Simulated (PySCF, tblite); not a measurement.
# C₄H₇ClGeO: geometry, infrared bands and NMR shifts

Aim: predict the infrared bands and NMR shifts of C₄H₇ClGeO (`ClC[C@H]1OC=[CH][GeH2]1`).

Programs: tblite 0.8.0 and PySCF 2.14.0, with density-fitted response routines of our own. Each step states its level of theory. These are calculated values for one molecule in the gas phase, unless marked as measured. Atoms count from 0, in the outputs and in this text.

## (1) The starting structure

14 atoms, charge 0, multiplicity 1; geometry from: force field or distance geometry start.

Bonds of the start (Å): Cl0–C1 1.78, C1–C2 1.52, C2–O3 1.40, O3–C4 1.34, C4–C5 1.32, C5–Ge6 1.95, Ge6–C2 1.99, C1–H7 1.11, C1–H8 1.09, C2–H9 1.10, C4–H10 1.12, C5–H11 1.07, Ge6–H12 1.53, Ge6–H13 1.52.

## (2) Geometry optimisation with GFN2-xTB

What the job is given:

```
{"job": {"kind": "relax", "xc": "GFN2-xTB", "basis": "xTB"}, "charge": 0, "multiplicity": 1}
Cl    -2.871100     0.845500     0.837000
C     -1.974200    -0.125900    -0.358900
C     -0.620200    -0.422300     0.272800
O      0.235800    -1.180600    -0.536300
C      1.552000    -1.152800    -0.287800
C      2.066400    -0.007500     0.108000
Ge     0.531300     1.196400     0.184600
H     -1.838400     0.522600    -1.249800
H     -2.553100    -1.022400    -0.570200
H     -0.674100    -0.807800     1.301500
H      2.219300    -2.034800    -0.429400
H      3.083800     0.224600     0.347500
H      0.473900     2.012100     1.480900
H      0.368100     1.952400    -1.122200
```

Launch:

```console
> OMP_NUM_THREADS=1 python probes_run.py task.json out
```

One launch serves the whole session: the jobs run in the order shown.

**Question.** This job is followed by: GFN2-xTB harmonic vibrations, gas phase; GIAO PBE0/pcSseg-1 NMR shielding, non-relativistic, gas phase. Predict these results of the whole session: strongest single infrared mode (GFN2-xTB); zero-point energy (GFN2-xTB); 13C shifts against TMS (PBE0/pcSseg-1); 1H shifts against TMS (PBE0/pcSseg-1); 35Cl shifts against HCl (PBE0/pcSseg-1); 17O shifts against H2O (PBE0/pcSseg-1); 73Ge shifts against GeMe4 (PBE0/pcSseg-1).

**Answer**, as computed:

| quantity | value |
| --- | --- |
| strongest single infrared mode (GFN2-xTB) | 2014 cm⁻¹, 452 km/mol |
| zero-point energy (GFN2-xTB) | 59.7 kcal/mol |
| 13C shifts against TMS (PBE0/pcSseg-1) | 167.0, 92.3, 76.8, 49.2 ppm |
| 1H shifts against TMS (PBE0/pcSseg-1) | 6.98, 4.95, 4.94, 4.82, 4.63, 4.11, 3.42 ppm |
| 35Cl shifts against HCl (PBE0/pcSseg-1) | 89 ppm |
| 17O shifts against H2O (PBE0/pcSseg-1) | 166.1 ppm |
| 73Ge shifts against GeMe4 (PBE0/pcSseg-1) | -101 ppm |

Relaxing lowered the energy by 0.831 eV in 84 steps; the close pair that moved most is C4–H10, from 1.115 to 1.082 Å. All 36 modes are real, so the xTB geometry is a minimum. The strongest single mode, at 2014 cm⁻¹, moves mainly H12 and H13. GFN2-xTB is a fitted tight-binding method: band positions and strengths are rough. Its intensities can rank the bands wrongly. C4 (alkene carbon bearing oxygen) lies farthest downfield among carbon, at 167.0 ppm; an sp2 carbon further deshielded by the attached heteroatom. The most deshielded hydrogen is H10 (hydrogen on an alkene carbon bearing oxygen), at 6.98 ppm: attached to an sp2 carbon and in the plane of the double bond. At PBE0/pcSseg-1: The widest tensor belongs to Cl0: span 398 ppm, with a paramagnetic part of -286 ppm. Spin-orbit coupling is left out, which matters for shieldings and couplings at and beside the heavy atoms.

Wall times with 14 atoms in the input: PBE0/pcSseg-1 NMR shielding in PySCF, 32 s, on one thread of Arm Neoverse V2. Time covers all that its run computed. The hosts were shared with other jobs, which can slow a run.
